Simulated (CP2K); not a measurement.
# BBrF2 (SMILES FB(F)Br): PM6

What is the vertical singlet–triplet gap of BBrF2 at PM6? 

The results are computed with CP2K 2026.2.

11 further runs of the same task are left out: 9 that didn't finish, 2 set aside as unsound or not needed.

## (1) The molecule

BBrF2: 4 atoms, total charge 0, spin state singlet. As SMILES, `FB(F)Br`. Geometry: relaxed at PBE0-D4/def2-TZVP.

Bond lengths: F1–B2 1.309 Å, B2–F3 1.309 Å, B2–Br4 1.903 Å. Angles: F1–B2–F3 119.2°, F1–B2–Br4 120.4°, F3–B2–Br4 120.4°.

## (2) The energy at PM6

Input file molecule.pdb:

```
HETATM    1 F    MOL A   1      -0.216  -1.366  -0.110  1.00  0.00           F
HETATM    2 B    MOL A   1      -0.128  -0.063  -0.023  1.00  0.00           B
HETATM    3 F    MOL A   1      -1.212   0.660  -0.144  1.00  0.00           F
HETATM    4 Br   MOL A   1       1.556   0.770   0.277  1.00  0.00          BR
END
```

Input file qs.inp:

```
&GLOBAL
  PROJECT_NAME qs
  RUN_TYPE ENERGY
  PRINT_LEVEL MEDIUM
&END GLOBAL

&FORCE_EVAL
  METHOD Quickstep
  &DFT
    CHARGE 0
    MULTIPLICITY 1
    &QS
      METHOD PM6
      EPS_DEFAULT 1.0E-10
      &SE
        &COULOMB
          CUTOFF [angstrom] 50
          RC_RANGE [angstrom] 0
        &END COULOMB
        &EXCHANGE
          CUTOFF [angstrom] 50
          RC_RANGE [angstrom] 0
        &END EXCHANGE
      &END SE
    &END QS
    &POISSON
      PERIODIC NONE
      POISSON_SOLVER ANALYTIC
    &END POISSON
    &SCF
      SCF_GUESS ATOMIC
      EPS_SCF 1.0E-07
      MAX_SCF 50
      &OT ON
        MINIMIZER DIIS
        PRECONDITIONER FULL_ALL
      &END OT
      &OUTER_SCF
        EPS_SCF 1.0E-07
        MAX_SCF 10
      &END OUTER_SCF
    &END SCF
    # extra output
    &PRINT
      &MOMENTS
        PERIODIC F
        REFERENCE COM
        MAX_MOMENT 1
      &END MOMENTS
      &MO_CUBES
        NLUMO 3
        NHOMO -1
        WRITE_CUBE F
      &END MO_CUBES
      &HIRSHFELD OFF
      &END HIRSHFELD
    &END PRINT
  &END DFT
  &SUBSYS
    &CELL
      ABC [angstrom] 18.8 18.1 16.4
      PERIODIC NONE
    &END CELL
    &TOPOLOGY
      COORD_FILE_NAME molecule.pdb
      COORD_FILE_FORMAT PDB
      CONN_FILE_FORMAT OFF
      &CENTER_COORDINATES
      &END CENTER_COORDINATES
    &END TOPOLOGY
  &END SUBSYS
&END FORCE_EVAL
```

Started as:

```bash
$ OMP_NUM_THREADS=1 cp2k.psmp qs.inp > qs.out
```

Output:

```text
CP2K| version string:                                       CP2K version 2026.2
[...]
 GLOBAL| Method name                                                        CP2K
[...]
 GLOBAL| Run type                                                         ENERGY
[...]
                             - Atoms:                                          4
[...]
                             - Spherical basis functions:                     21
[...]
 Number of electrons:                                                         24
[...]
     1 OT DIIS     0.15E+00    0.0     0.24733422       -42.5902594436 -4.26E+01
[...]
     3 OT DIIS     0.15E+00    0.0     0.00000006       -45.1936037110 -3.82E-12
  *** SCF run converged in     3 steps ***
  Core-core repulsion energy [eV]:                           1160.89878286023895
  Core Hamiltonian energy [eV]:                             -2036.60977793769257
  Two-electron integral energy [eV]:                         -708.13900672900263
  Electronic energy [eV]:                                   -2390.67928130219389
  Total energy [eV]:                                        -1229.78049844195471
  Atomic reference energy [eV]:                              1221.49511926290961
  Heat of formation [kcal/mol]:                              -191.06539800186695
[...]
 SE_DIPOLE| Moment [Debye]         -0.00488593      -0.00353213       0.00029763
 SE_DIPOLE| Derivative [a.u.]       0.00000000       0.00000000       0.00000000
 *** WARNING in qs_scf_post_se.F:140 :: Printing of MO cube files not ***
 *** implemented for Semi-Empirical method.                           ***
 ENERGY| Total FORCE_EVAL ( QS ) energy [hartree]            -45.193603711031116
[...]
```

Run time: 0.91 s. Hardware: 1 thread of Arm Neoverse N1, shared host; peak memory 0.21 GiB.

## (3) The triplet

molecule.pdb is that of step 2.

Input file calc.inp:

```
&GLOBAL
    PROJECT_NAME calc
    RUN_TYPE ENERGY
    PRINT_LEVEL MEDIUM
&END GLOBAL

&FORCE_EVAL
    METHOD QUICKSTEP
    &DFT
        CHARGE 0
        MULTIPLICITY 3
        UKS T
        &QS
            METHOD PM6
            EPS_DEFAULT 1.0E-10
            &SE
                &COULOMB
                    CUTOFF [angstrom] 50
                    RC_RANGE [angstrom] 0
                &END COULOMB
                &EXCHANGE
                    CUTOFF [angstrom] 50
                    RC_RANGE [angstrom] 0
                &END EXCHANGE
            &END SE
        &END QS
        ! isolated system
        &POISSON
            PERIODIC NONE
            POISSON_SOLVER ANALYTIC
        &END POISSON
        &SCF
            SCF_GUESS ATOMIC
            EPS_SCF 1.0E-07
            MAX_SCF 50
            &OT ON
                MINIMIZER DIIS
                PRECONDITIONER FULL_ALL
            &END OT
            &OUTER_SCF
                EPS_SCF 1.0E-07
                MAX_SCF 10
            &END OUTER_SCF
        &END SCF
        ! extra output
        &PRINT
            &MOMENTS
                PERIODIC F
                REFERENCE COM
                MAX_MOMENT 1
            &END MOMENTS
            &MO_CUBES
                NLUMO 3
                NHOMO -1
                WRITE_CUBE F
            &END MO_CUBES
            &HIRSHFELD OFF
            &END HIRSHFELD
        &END PRINT
    &END DFT
    ! atoms, cell and kinds
    &SUBSYS
        ! box in angstrom
        &CELL
            ABC [angstrom] 18.8 18.1 16.4
            PERIODIC NONE
        &END CELL
        &TOPOLOGY
            COORD_FILE_NAME molecule.pdb
            COORD_FILE_FORMAT PDB
            CONN_FILE_FORMAT OFF
            &CENTER_COORDINATES
            &END CENTER_COORDINATES
        &END TOPOLOGY
    &END SUBSYS
&END FORCE_EVAL
```

Started as:

```bash
$ OMP_NUM_THREADS=1 cp2k.psmp -i calc.inp -o calc.out
```

Output:

```text
CP2K| version string:                                       CP2K version 2026.2
[...]
 GLOBAL| Method name                                                        CP2K
[...]
 GLOBAL| Run type                                                         ENERGY
[...]
                             - Atoms:                                          4
[...]
                             - Spherical basis functions:                     21
[...]
 Number of electrons:                                                         13
[...]
     1 OT DIIS     0.15E+00    0.0     0.14813018       -42.4676559735 -4.25E+01
[...]
    13 OT DIIS     0.15E+00    0.0     0.00000006       -45.0715032505 -5.28E-12
  *** SCF run converged in    13 steps ***
  Core-core repulsion energy [eV]:                           1160.89878286023895
  Core Hamiltonian energy [eV]:                             -2021.28448967482200
  Two-electron integral energy [eV]:                         -732.14453825282192
  Electronic energy [eV]:                                   -2387.35675880123290
  Total energy [eV]:                                        -1226.45797594099395
  Atomic reference energy [eV]:                              1221.49511926290961
  Heat of formation [kcal/mol]:                              -114.44620287537106
[...]
 SE_DIPOLE| Moment [Debye]         -2.98074377      -1.47574471      -0.53068802
 SE_DIPOLE| Derivative [a.u.]       0.00000000       0.00000000       0.00000000
 *** WARNING in qs_scf_post_se.F:140 :: Printing of MO cube files not ***
 *** implemented for Semi-Empirical method.                           ***
 ENERGY| Total FORCE_EVAL ( QS ) energy [hartree]            -45.071503250485797
[...]
```

Wall time 1.6 s (1 thread of Arm Neoverse N1, shared host); peak memory 0.21 GiB.

## (4) Outcome

At PM6:

| quantity | value |
| --- | --- |
| singlet: total energy | -45.19360 Eh |
| singlet: dipole moment | 0.01 D |
| singlet: heat of formation | -191.1 kcal/mol |
| triplet: total energy | -45.07150 Eh |
| triplet: dipole moment | 3.37 D |
| triplet: heat of formation | -114.4 kcal/mol |
| vertical energy of the triplet above the singlet | 3.323 eV |

In words: At this shape the triplet lies 3.32 eV (321 kJ/mol) above the singlet.
